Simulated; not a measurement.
# Ca3Sb4: what a guessed cell relaxes into, part 2 of 2

Where does this trial cell of Ca3Sb4 go when cell and atoms are let free?

DFT PBE, scalar-relativistic, plane waves, PAW.

### Step 4. Full relaxation

The end of the coarse run is made exact in the group found at a tolerance of 0.06 Å and reduced to its primitive cell.

File input.yaml:

```yaml
crystal:
  lattice:
    - [6.301808131, 0.0, 0.0]
    - [0.0, 6.301808131, 0.0]
    - [0.0, 0.0, 6.301808131]
  atoms:
    - { symbol: Ca, position: [0.5, 0.5, 0.0] }
    - { symbol: Ca, position: [0.0, 0.5, 0.5] }
    - { symbol: Ca, position: [0.5, 0.0, 0.5] }
    - { symbol: Sb, position: [0.5, 0.5, 0.5] }
    - { symbol: Sb, position: [0.5, 0.0, 0.0] }
    - { symbol: Sb, position: [0.0, 0.5, 0.0] }
    - { symbol: Sb, position: [0.0, 0.0, 0.5] }
basis:
  ecutwfc: 420
kpoints:
  mp_grid: { grid: [6, 6, 6] }
hamiltonian:
  xc: pbe
scf:
  occupations: { method: gaussian, width: 0.1 }
output:
  forces: true
  stress: true
  eigenvalues: true
relax:
  adjacent_minimum: "off"
  f_tol: 0.01
  max_steps: 80
  cell: { stress_tol: 0.05 }
```

Launch:

```console
> dft run input.yaml --threads 1 --pin off --max-ram 2048MiB --backend cpu --events-out ev --progress --plain --runs-dir out
```

The log of the run, cut to the lines that bear on the results:

```text
Warning: RAYON_NUM_THREADS=1 ignored (pool sized by the plan → 1); use --threads N
[...]
Pseudopotentials: kind: paw
Pseudopotential: Ca, paw, valence charge 10, recommended cutoff 420 eV (normal), Ca.paw
Pseudopotential: Sb, paw, valence charge 15, recommended cutoff 420 eV (normal), Sb.paw
Functional definition: PBE
[...]
Crystal: 7 atoms, lattice volume = 250.262 Å³
Basis set: ecut = 420 eV, 4945 PW (Γ), exchange–correlation on 90×90×90 points (8 copies of the dense FFT grid, shifted against one another)
Bands: 54, of which v1, the nominal top of the filled ones, is band 45 counted from 1 (44 counted from 0)
Symmetry: 48 space group operations
Space group: Pm-3m (ITA 221), of the structure as read, at distance tolerance 6.3e-5 Å
k-points: 20 of 216
[...]
SCF iter   1: F=—  HF=-31390.368251 eV  |F-HF|=—  |Δ(HF+E_count)|=         —  Δρ=3.82e-3  dr2=9.18e-2  ethr=1.77e-3  ⟨swp⟩=13.2  Hψ=5696  notcnv=0  defer=12
[...]
  atom   6  Sb     0.00000000    -0.00000000     0.00000000
  atom   7  Sb     0.00000000     0.00000000     0.00000000
[...]
--- Stress (GPa, compression-positive) ---
        0.032228       0.000000       0.000000
        0.000000       0.032228      -0.000000
        0.000000      -0.000000       0.032228
  P = ⅓ Tr σ = 0.0322 GPa (0.322 kbar)
--- Band table (eV; the first three rows and the last of 20) ---
[...]
--- Relaxed structure (1 steps of the walk, 1 accepted, 1 SCFs on fresh bases) ---
  F+E_penalty+E_count = -31390.34581620 eV   max|allowed force component| = 1.449e-28 eV/Å   (the final SCF, on the basis selected at the relaxed cell)
  cell:  # Å, volume = 250.2624 Å³
    - [6.301808131, 0.0, 0.0]
    - [0.0, 6.301808131, 0.0]
    - [0.0, 0.0, 6.301808131]
  atoms:
    - { symbol: Ca, position: [0.5, 0.5, 0.0] }
    - { symbol: Ca, position: [0.0, 0.5, 0.5] }
    - { symbol: Ca, position: [0.5, 0.0, 0.5] }
    - { symbol: Sb, position: [0.5, 0.5, 0.5] }
    - { symbol: Sb, position: [0.5, 0.0, 0.0] }
    - { symbol: Sb, position: [0.0, 0.5, 0.0] }
    - { symbol: Sb, position: [0.0, 0.0, 0.5] }
```

Wall time 46 s (1 thread of Arm Neoverse V1, shared host); peak memory 0.56 GiB.

Relaxation path:

| step | E - E(step 1) (eV/cell) | largest force component (eV/Å) | pressure (GPa) | volume (Å³) |
| --- | --- | --- | --- | --- |
| 1 | 0.0000 | 0.0000 | 0.03 | 250.26 |
| 2 | 0.0000 | 0.0000 | 0.03 | 250.26 |

Step 1 is the start. Step 2 repeats the geometry before it on a plane-wave basis chosen anew for that cell, so its energy need not be comparable with the rows above.

|  | before | after | change |
| --- | --- | --- | --- |
| a (Å) | 6.302 | 6.302 | 0.0 % |
| b (Å) | 6.302 | 6.302 | 0.0 % |
| c (Å) | 6.302 | 6.302 | 0.0 % |
| volume (Å³/atom) | 35.75 | 35.75 | 0.0 % |
| shortest distance (Å) | 3.151 | 3.151 | 0.0 % |
| space group (0.01 Å) | Pm-3m | Pm-3m | same |

The run keeps the 48 symmetry operations of the start, so it could not have lowered the symmetry.

### Step 5. A run with other settings

Edit input.yaml of step 4 so:

```diff
@@ -21,10 +21,7 @@
   occupations: { method: gaussian, width: 0.1 }
+  max_iter: 80
 output:
   forces: true
+  eigenvalues: true
   stress: true
-  eigenvalues: true
-relax:
-  adjacent_minimum: "off"
-  f_tol: 0.01
-  max_steps: 80
-  cell: { stress_tol: 0.05 }
+total_charge: 6
```

Launch:

```console
> dft run input.yaml --threads 1 --pin off --max-ram 2048MiB --backend cpu --events-out ev --progress --plain --runs-dir out
```

The log of the run, cut to the lines that bear on the results:

```text
Warning: RAYON_NUM_THREADS=1 ignored (pool sized by the plan → 1); use --threads N
[...]
[... 4 set-up lines as earlier in the session ...]
[...]
Crystal: 7 atoms, lattice volume = 250.262 Å³
Basis set: ecut = 420 eV, 4945 PW (Γ), exchange–correlation on 90×90×90 points (8 copies of the dense FFT grid, shifted against one another)
Bands: 51, of which v1, the nominal top of the filled ones, is band 42 counted from 1 (41 counted from 0)
[... 2 set-up lines as earlier in the session ...]
k-points: 20 of 216
[...]
SCF iter   1: F=—  HF=-31446.485428 eV  |F-HF|=—  |Δ(HF+E_count)|=         —  Δρ=1.27e-1  dr2=4.92e1  ethr=1.77e-3  ⟨swp⟩=17.4  Hψ=6083  notcnv=0
[...]
SCF iter  10: F=-31424.215648 eV  HF=-31424.215648 eV  |F-HF|=2.55e-8  |Δ(HF+E_count)|=   1.89e-8  Δρ=3.49e-6  dr2=3.34e-8  ethr=1.19e-10  ⟨swp⟩=18.8  Hψ=6607  notcnv=0
[...]
SCF converged after 10 iterations
Free energy (F): -31424.215648 eV
[...]
E sigma→0 (E₀):  -31424.190612 eV
Entropy (-TS):   -0.050072 eV (-7.153 meV/atom)
Fermi energy:    5.450594 eV
[...]
--- Forces (eV/Å), atoms counted from 1 ---
  atom   1  Ca     0.00000000     0.00000000     0.00000000
  atom   2  Ca     0.00000000     0.00000000     0.00000000
  atom   3  Ca     0.00000000    -0.00000000     0.00000000
  atom   4  Sb     0.00000000     0.00000000     0.00000000
  atom   5  Sb    -0.00000000    -0.00000000     0.00000000
  atom   6  Sb     0.00000000    -0.00000000     0.00000000
  atom   7  Sb     0.00000000     0.00000000     0.00000000
[...]
--- Stress (GPa, compression-positive) ---
       10.411173      -0.000000       0.000000
       -0.000000      10.411173       0.000000
        0.000000       0.000000      10.411173
  P = ⅓ Tr σ = 10.4112 GPa (104.112 kbar)
--- Band table (eV; the first three rows and the last of 20) ---
[...]
```

It took 26 s on 1 thread of Arm Neoverse V1, shared host; peak memory 0.54 GiB.

### Step 6. A look at that input

The run converged and reported no error. Convergence says nothing about whether the input makes sense.

In the input, total_charge is 6. The typed charge changes the electron count, so this is no longer the system that was meant.

The way back: delete total_charge (the default then holds).

```tsv
run	ending	energy change	pressure (GPa)	gap (eV)	force (eV/Å)	cycles	time
step 4	converged	-	0.0	0.00	0.00	-	46 s
altered	converged	not comparable	10.4	0.00	0.00	10	26 s
```

Total energies don't compare across a change of charge; the pressure goes from 0.0 to 10.4 GPa. A charged periodic cell is neutralised by a uniform background, so its energy and pressure also depend on the cell's size.

### Step 7. Summary of results

What follows sums up all 2 parts. Changes of volume or cell count from the first structure of part 1.

| quantity | value |
| --- | --- |
| symmetry at the end (tolerance 0.05 Å) | space group Pm-3m (No. 221) |
| conventional cell | a = 6.302 Å, b = 6.302 Å, c = 6.302 Å, α = 90.00°, β = 90.00°, γ = 90.00° |
| volume | 35.75 Å³/atom |
| energy over the elements | -0.25 eV/atom |
| gap on the mesh | none (metal) |

What this shows: The space group Pm-3m (No. 221) is kept, and the volume per atom grows by 60.5 % from the first guess. A negative formation energy is needed for stability but isn't enough; other structures and compounds were not set against it here. No finished test with a distortion of lower symmetry is shown, so the end may be a saddle point. The runs treat Sb without spin-orbit coupling.
